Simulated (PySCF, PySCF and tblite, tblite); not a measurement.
# C4H9FGe: a scan of pseudorotation, part 2 of 4

PySCF and tblite. Atoms count from 0. Earlier steps stand in the parts before.

## (8) Shieldings, coordinate held at 287.8: PBE0/pcSseg-1 in chloroform

The job: settings as JSON, then the geometry in Å.

```
{"job": {"kind": "nmr", "xc": "PBE0", "basis": "pcSseg-1", "solvent": "chloroform", "every": 2, "pop": false}, "charge": 0, "multiplicity": 1}
F      0.759476    -0.422328    -1.809467
C      0.269546    -1.048981    -0.671084
C     -1.134626    -0.512329    -0.414825
C     -1.031903     0.996500    -0.193663
Ge     0.623278     1.179915     0.880650
C      1.191357    -0.677778     0.479698
H      0.269940    -2.122996    -0.894344
H     -1.786893    -0.748717    -1.257575
H     -1.525076    -1.007558     0.475896
H     -0.911506     1.502167    -1.150921
H     -1.930819     1.386042     0.279308
H      0.403787     1.410577     2.351623
H      1.580202     2.231936     0.400652
H      2.229072    -0.782490     0.171727
H      1.017375    -1.351573     1.317463
```

Log:

```text
coarse grid: 55688 points
cycle   1  E = -2333.8011723899  dE = -7.832e-02  |g| = 9.826e-01  |ddm| = 3.452e+00
cycle   2  E = -2333.7533397621  dE =  4.783e-02  |g| = 1.079e+00  |ddm| = 1.082e+00
cycle   3  E = -2333.8924460921  dE = -1.391e-01  |g| = 1.029e-01  |ddm| = 6.867e-01
cycle   4  E = -2333.8938889366  dE = -1.443e-03  |g| = 4.442e-02  |ddm| = 8.191e-02
cycle   5  E = -2333.8941440439  dE = -2.551e-04  |g| = 5.541e-03  |ddm| = 2.957e-02
cycle   6  E = -2333.8941494025  dE = -5.359e-06  |g| = 1.887e-03  |ddm| = 5.423e-03
final grid: 117824 points
cycle   7  E = -2333.8941973255  dE =  5.768e-07  |g| = 2.498e-03  |ddm| = 3.696e-03
cycle   8  E = -2333.8941961101  dE =  1.215e-06  |g| = 3.379e-03  |ddm| = 4.500e-03
cycle   9  E = -2333.8941988080  dE = -2.698e-06  |g| = 2.196e-04  |ddm| = 2.599e-03
cycle  10  E = -2333.8941988139  dE = -5.844e-09  |g| = 1.779e-05  |ddm| = 1.315e-04
cycle  11  E = -2333.8941988139  dE = -4.820e-11  |g| = 3.901e-06  |ddm| = 1.447e-05
converged SCF energy = -2333.8941988139

GIAO shielding tensors (ppm)
atom      isotropic    diamagn.    paramagn.     s11        s22        s33       span
  0 F      376.931     477.525    -100.593    330.718    369.989    430.087     99.369
  1 C       88.254     244.486    -156.231     61.751     74.938    128.074     66.323
  2 C      149.453     249.028     -99.575    131.479    148.150    168.731     37.251
  3 C      179.945     249.049     -69.104    163.408    181.934    194.493     31.086
  4 Ge    1461.326    2754.355   -1293.029   1342.693   1460.260   1581.025    238.332
  5 C      167.508     250.585     -83.077    150.337    157.356    194.830     44.494
  6 H       26.072      29.488      -3.417     22.984     24.501     30.731      7.747
  7 H       29.197      29.700      -0.503     23.887     26.860     36.845     12.959
  8 H       30.490      30.944      -0.455     26.457     27.181     37.832     11.375
  9 H       30.424      30.089       0.335     25.454     27.030     38.790     13.336
 10 H       30.433      29.439       0.994     24.846     27.427     39.026     14.180
 11 H       27.681      28.869      -1.187     21.254     21.679     40.112     18.859
 12 H       27.567      28.904      -1.338     21.213     21.492     39.996     18.783
 13 H       30.123      29.828       0.295     25.570     27.012     37.787     12.217
 14 H       30.696      30.163       0.533     25.430     27.286     39.371     13.941
```

It took 22 s on 1 thread of Intel Xeon Platinum 8488C, shared host; peak memory 0.94 GiB.

This run: HOMO -7.99 eV, LUMO 1.27 eV; dipole 2.07 D.

## (9) Shieldings, coordinate held at 36.1: PBE0/pcSseg-1 in chloroform

The job: settings as JSON, then the geometry in Å.

```
{"job": {"kind": "nmr", "xc": "PBE0", "basis": "pcSseg-1", "solvent": "chloroform", "every": 2, "pop": false}, "charge": 0, "multiplicity": 1}
F      0.453395    -1.979363    -1.457709
C      0.129815    -1.241315    -0.329282
C     -1.099295    -0.360985    -0.648826
C     -0.954921     1.088241    -0.163094
Ge     0.560184     1.067350     1.105398
C      1.347021    -0.447249     0.123961
H     -0.134859    -1.988707     0.429243
H     -1.245101    -0.384126    -1.730248
H     -1.978995    -0.819313    -0.196296
H     -0.691220     1.741848    -0.995883
H     -1.896000     1.454674     0.240848
H      0.198665     0.731801     2.525932
H      1.403159     2.310451     1.136765
H      1.864463    -0.067478    -0.759190
H      2.042519    -1.085143     0.663711
```

Log:

```text
coarse grid: 55688 points
cycle   1  E = -2333.7912680906  dE = -1.008e-01  |g| = 9.880e-01  |ddm| = 3.450e+00
cycle   2  E = -2333.7410839113  dE =  5.018e-02  |g| = 1.093e+00  |ddm| = 1.092e+00
cycle   3  E = -2333.8842750642  dE = -1.432e-01  |g| = 1.013e-01  |ddm| = 6.866e-01
cycle   4  E = -2333.8856662647  dE = -1.391e-03  |g| = 4.367e-02  |ddm| = 7.662e-02
cycle   5  E = -2333.8859166125  dE = -2.503e-04  |g| = 5.648e-03  |ddm| = 2.732e-02
cycle   6  E = -2333.8859226115  dE = -5.999e-06  |g| = 1.889e-03  |ddm| = 5.816e-03
final grid: 117824 points
cycle   7  E = -2333.8859261574  dE =  5.312e-07  |g| = 2.467e-03  |ddm| = 3.803e-03
cycle   8  E = -2333.8859249630  dE =  1.194e-06  |g| = 3.339e-03  |ddm| = 4.386e-03
cycle   9  E = -2333.8859276165  dE = -2.654e-06  |g| = 2.323e-04  |ddm| = 2.544e-03
cycle  10  E = -2333.8859276231  dE = -6.593e-09  |g| = 2.558e-05  |ddm| = 1.367e-04
cycle  11  E = -2333.8859276232  dE = -1.119e-10  |g| = 3.885e-06  |ddm| = 1.879e-05
converged SCF energy = -2333.8859276232

GIAO shielding tensors (ppm)
atom      isotropic    diamagn.    paramagn.     s11        s22        s33       span
  0 F      360.324     473.680    -113.356    336.121    357.957    386.895     50.774
  1 C       86.387     243.115    -156.729     35.751     78.499    144.911    109.161
  2 C      152.304     246.866     -94.562    117.720    161.903    177.290     59.570
  3 C      178.046     249.466     -71.419    154.101    183.320    196.718     42.617
  4 Ge    1447.425    2755.234   -1307.809   1311.083   1455.160   1576.033    264.950
  5 C      166.514     250.757     -84.243    141.161    169.505    188.877     47.715
  6 H       26.130      29.909      -3.779     23.740     25.536     29.112      5.372
  7 H       29.550      29.774      -0.224     24.167     28.527     35.956     11.789
  8 H       29.206      29.836      -0.630     23.862     28.195     35.561     11.699
  9 H       30.231      30.117       0.114     24.827     27.869     37.997     13.169
 10 H       30.530      29.512       1.017     24.685     27.621     39.283     14.598
 11 H       27.717      29.216      -1.498     21.652     21.855     39.645     17.993
 12 H       27.402      28.967      -1.565     21.193     21.227     39.787     18.594
 13 H       30.350      30.427      -0.077     25.947     28.232     36.870     10.922
 14 H       29.946      29.536       0.409     25.065     27.253     37.520     12.455
```

It took 23 s on 1 thread of Intel Xeon Platinum 8488C, shared host; peak memory 0.93 GiB.

In short: HOMO -8.10 eV, LUMO 1.05 eV; dipole 1.95 D.

## (10) Shieldings, coordinate held at 108: PBE0/pcSseg-1 in chloroform

The job: settings as JSON, then the geometry in Å.

```
{"job": {"kind": "nmr", "xc": "PBE0", "basis": "pcSseg-1", "solvent": "chloroform", "every": 2, "pop": false}, "charge": 0, "multiplicity": 1}
F      0.294549    -2.226988    -1.198163
C      0.016304    -1.231724    -0.278766
C     -0.905721    -0.191077    -0.909518
C     -1.129648     0.927575     0.103982
Ge     0.658772     1.144189     0.939569
C      1.304208    -0.567990     0.187648
H     -0.493065    -1.731082     0.555699
H     -0.410947     0.199464    -1.801960
H     -1.843245    -0.656005    -1.219840
H     -1.519597     1.820312    -0.380059
H     -1.857875     0.615616     0.854169
H      0.642867     1.194057     2.442847
H      1.451282     2.331971     0.469835
H      1.940787    -0.394391    -0.680889
H      1.851378    -1.209282     0.875259
```

Log:

```text
coarse grid: 55688 points
cycle   1  E = -2333.7996524612  dE = -8.445e-02  |g| = 9.848e-01  |ddm| = 3.441e+00
cycle   2  E = -2333.7527944579  dE =  4.686e-02  |g| = 1.082e+00  |ddm| = 1.103e+00
cycle   3  E = -2333.8913909826  dE = -1.386e-01  |g| = 9.736e-02  |ddm| = 6.960e-01
cycle   4  E = -2333.8926379062  dE = -1.247e-03  |g| = 4.196e-02  |ddm| = 7.631e-02
cycle   5  E = -2333.8928696786  dE = -2.318e-04  |g| = 5.451e-03  |ddm| = 2.792e-02
cycle   6  E = -2333.8928753274  dE = -5.649e-06  |g| = 1.845e-03  |ddm| = 5.555e-03
final grid: 117824 points
cycle   7  E = -2333.8929241154  dE =  4.843e-07  |g| = 2.369e-03  |ddm| = 3.625e-03
cycle   8  E = -2333.8929230140  dE =  1.101e-06  |g| = 3.204e-03  |ddm| = 4.217e-03
cycle   9  E = -2333.8929254764  dE = -2.462e-06  |g| = 2.400e-04  |ddm| = 2.458e-03
cycle  10  E = -2333.8929254836  dE = -7.208e-09  |g| = 2.454e-05  |ddm| = 1.493e-04
cycle  11  E = -2333.8929254837  dE = -9.686e-11  |g| = 3.809e-06  |ddm| = 1.774e-05
converged SCF energy = -2333.8929254837

GIAO shielding tensors (ppm)
atom      isotropic    diamagn.    paramagn.     s11        s22        s33       span
  0 F      376.214     472.697     -96.483    346.507    386.280    395.854     49.347
  1 C       86.348     244.156    -157.807     36.097     73.789    149.159    113.062
  2 C      149.491     248.836     -99.344    125.981    154.650    167.843     41.862
  3 C      179.479     250.132     -70.653    163.280    179.278    195.878     32.598
  4 Ge    1464.163    2754.881   -1290.718   1360.238   1447.148   1585.103    224.865
  5 C      169.241     250.779     -81.537    148.120    163.982    195.622     47.501
  6 H       26.717      30.469      -3.751     23.351     26.918     29.883      6.532
  7 H       30.150      30.994      -0.844     26.722     28.120     35.609      8.887
  8 H       29.325      29.704      -0.379     24.293     27.452     36.231     11.937
  9 H       30.347      29.526       0.821     25.158     27.205     38.679     13.521
 10 H       30.721      30.203       0.518     25.283     27.873     39.007     13.724
 11 H       27.648      28.952      -1.304     21.448     21.577     39.918     18.470
 12 H       27.587      28.916      -1.330     21.452     21.593     39.715     18.263
 13 H       30.476      30.227       0.249     25.890     28.121     37.419     11.529
 14 H       29.959      29.598       0.360     25.169     27.246     37.462     12.292
```

It took 22 s on 1 thread of Intel Xeon Platinum 8488C, shared host; peak memory 0.95 GiB.

Key values: HOMO -8.10 eV, LUMO 1.09 eV; dipole 1.98 D.

## (11) Shieldings, coordinate held at 180: PBE0/pcSseg-1 in chloroform

The job: settings as JSON, then the geometry in Å.

```
{"job": {"kind": "nmr", "xc": "PBE0", "basis": "pcSseg-1", "solvent": "chloroform", "every": 2, "pop": false}, "charge": 0, "multiplicity": 1}
F      0.838424    -1.320905    -1.742657
C      0.142018    -1.178458    -0.549777
C     -1.016550    -0.194315    -0.809749
C     -1.122287     0.888899     0.262217
Ge     0.765052     1.227990     0.730454
C      1.127844    -0.700493     0.517688
H     -0.230592    -2.184962    -0.321862
H     -0.800012     0.280435    -1.769401
H     -1.957743    -0.735778    -0.917246
H     -1.690666     1.738111    -0.109648
H     -1.643548     0.504044     1.140996
H      1.024969     1.758078     2.112497
H      1.489092     2.104889    -0.248814
H      2.135911    -0.971631     0.213150
H      0.922034    -1.211326     1.458755
```

Log:

```text
coarse grid: 55688 points
cycle   1  E = -2333.7915283372  dE = -9.600e-02  |g| = 9.860e-01  |ddm| = 3.449e+00
cycle   2  E = -2333.7436339138  dE =  4.789e-02  |g| = 1.083e+00  |ddm| = 1.073e+00
cycle   3  E = -2333.8841040037  dE = -1.405e-01  |g| = 9.785e-02  |ddm| = 6.696e-01
cycle   4  E = -2333.8854181192  dE = -1.314e-03  |g| = 4.209e-02  |ddm| = 7.307e-02
cycle   5  E = -2333.8856500174  dE = -2.319e-04  |g| = 5.337e-03  |ddm| = 2.640e-02
cycle   6  E = -2333.8856551116  dE = -5.094e-06  |g| = 1.930e-03  |ddm| = 5.405e-03
final grid: 117824 points
cycle   7  E = -2333.8856577975  dE =  6.309e-07  |g| = 2.577e-03  |ddm| = 3.564e-03
cycle   8  E = -2333.8856564333  dE =  1.364e-06  |g| = 3.548e-03  |ddm| = 4.589e-03
cycle   9  E = -2333.8856593734  dE = -2.940e-06  |g| = 2.285e-04  |ddm| = 2.653e-03
cycle  10  E = -2333.8856593799  dE = -6.466e-09  |g| = 1.982e-05  |ddm| = 1.287e-04
cycle  11  E = -2333.8856593799  dE = -8.276e-11  |g| = 3.447e-06  |ddm| = 1.508e-05
converged SCF energy = -2333.8856593799

GIAO shielding tensors (ppm)
atom      isotropic    diamagn.    paramagn.     s11        s22        s33       span
  0 F      349.076     474.846    -125.770    277.817    366.071    403.341    125.524
  1 C       88.238     243.033    -154.796     50.822     78.141    135.751     84.930
  2 C      147.928     248.127    -100.199    118.689    152.266    172.829     54.141
  3 C      173.895     249.448     -75.554    152.042    180.985    188.656     36.614
  4 Ge    1461.384    2754.966   -1293.582   1358.179   1462.047   1563.927    205.748
  5 C      166.279     250.195     -83.916    143.424    162.594    192.819     49.394
  6 H       26.091      29.428      -3.337     23.474     24.637     30.161      6.688
  7 H       29.855      30.570      -0.714     25.204     28.607     35.755     10.551
  8 H       28.857      29.467      -0.611     23.350     27.528     35.692     12.342
  9 H       30.278      29.433       0.845     24.774     27.137     38.924     14.150
 10 H       30.786      30.338       0.448     25.422     27.913     39.023     13.601
 11 H       27.538      28.986      -1.448     21.166     21.266     40.182     19.016
 12 H       27.645      29.166      -1.521     21.379     21.997     39.560     18.180
 13 H       30.156      29.600       0.556     25.338     27.520     37.609     12.271
 14 H       30.283      30.104       0.180     24.894     27.839     38.117     13.223
```

Run time: 22 s. Hardware: 1 thread of Intel Xeon Platinum 8488C, shared host; peak memory 0.91 GiB.

This run: HOMO -7.90 eV, LUMO 1.15 eV; dipole 2.19 D.

## (12) Shieldings, coordinate held at 252.4: PBE0/pcSseg-1 in chloroform

The job: settings as JSON, then the geometry in Å.

```
{"job": {"kind": "nmr", "xc": "PBE0", "basis": "pcSseg-1", "solvent": "chloroform", "every": 2, "pop": false}, "charge": 0, "multiplicity": 1}
F      0.917458    -0.314132    -1.695079
C      0.242699    -1.020833    -0.699017
C     -1.143098    -0.394977    -0.567370
C     -1.045652     0.999848     0.073460
Ge     0.816104     1.131905     0.751905
C      1.047013    -0.822935     0.570087
H      0.191762    -2.059275    -1.046732
H     -1.597515    -0.343785    -1.557101
H     -1.750620    -1.059732     0.049092
H     -1.264294     1.773508    -0.660840
H     -1.774242     1.108441     0.875735
H      0.941181     1.654660     2.159239
H      1.751648     1.910097    -0.119516
H      2.065824    -1.174557     0.429466
H      0.596619    -1.377029     1.391239
```

Log:

```text
coarse grid: 55688 points
cycle   1  E = -2333.7973062118  dE = -7.520e-02  |g| = 9.836e-01  |ddm| = 3.463e+00
cycle   2  E = -2333.7474419423  dE =  4.986e-02  |g| = 1.085e+00  |ddm| = 1.091e+00
cycle   3  E = -2333.8888419317  dE = -1.414e-01  |g| = 1.069e-01  |ddm| = 6.899e-01
cycle   4  E = -2333.8903933583  dE = -1.551e-03  |g| = 4.658e-02  |ddm| = 8.323e-02
cycle   5  E = -2333.8906713513  dE = -2.780e-04  |g| = 5.686e-03  |ddm| = 3.027e-02
cycle   6  E = -2333.8906771672  dE = -5.816e-06  |g| = 1.975e-03  |ddm| = 5.726e-03
final grid: 117824 points
cycle   7  E = -2333.8906541870  dE =  6.174e-07  |g| = 2.585e-03  |ddm| = 3.898e-03
cycle   8  E = -2333.8906528760  dE =  1.311e-06  |g| = 3.503e-03  |ddm| = 4.661e-03
cycle   9  E = -2333.8906557760  dE = -2.900e-06  |g| = 2.277e-04  |ddm| = 2.697e-03
cycle  10  E = -2333.8906557822  dE = -6.196e-09  |g| = 1.918e-05  |ddm| = 1.314e-04
cycle  11  E = -2333.8906557822  dE = -6.730e-11  |g| = 3.877e-06  |ddm| = 1.582e-05
converged SCF energy = -2333.8906557822

GIAO shielding tensors (ppm)
atom      isotropic    diamagn.    paramagn.     s11        s22        s33       span
  0 F      366.128     478.399    -112.271    327.627    364.504    406.253     78.626
  1 C       86.214     245.826    -159.613     61.149     73.454    124.038     62.889
  2 C      151.846     247.675     -95.829    132.916    149.826    172.797     39.881
  3 C      182.682     248.716     -66.033    163.569    183.583    200.896     37.327
  4 Ge    1452.304    2754.277   -1301.973   1337.121   1450.121   1569.669    232.548
  5 C      165.538     251.209     -85.670    149.881    158.802    187.932     38.051
  6 H       26.108      29.646      -3.539     23.161     24.270     30.893      7.732
  7 H       29.295      29.650      -0.354     23.876     27.420     36.590     12.714
  8 H       30.126      30.355      -0.229     24.881     27.694     37.803     12.922
  9 H       30.416      29.512       0.904     24.571     27.298     39.379     14.808
 10 H       30.547      29.577       0.970     24.623     27.761     39.256     14.633
 11 H       27.538      28.775      -1.237     21.012     21.621     39.979     18.968
 12 H       27.635      29.211      -1.576     20.841     22.376     39.689     18.848
 13 H       30.042      30.017       0.024     25.675     26.654     37.797     12.122
 14 H       30.909      30.514       0.396     26.354     26.856     39.518     13.164
```

Wall time 21 s (1 thread of Intel Xeon Platinum 8488C, shared host); peak memory 0.87 GiB.

Key values: HOMO -7.98 eV, LUMO 1.18 eV; dipole 2.19 D.

(Part 2 of 4 ends here.)
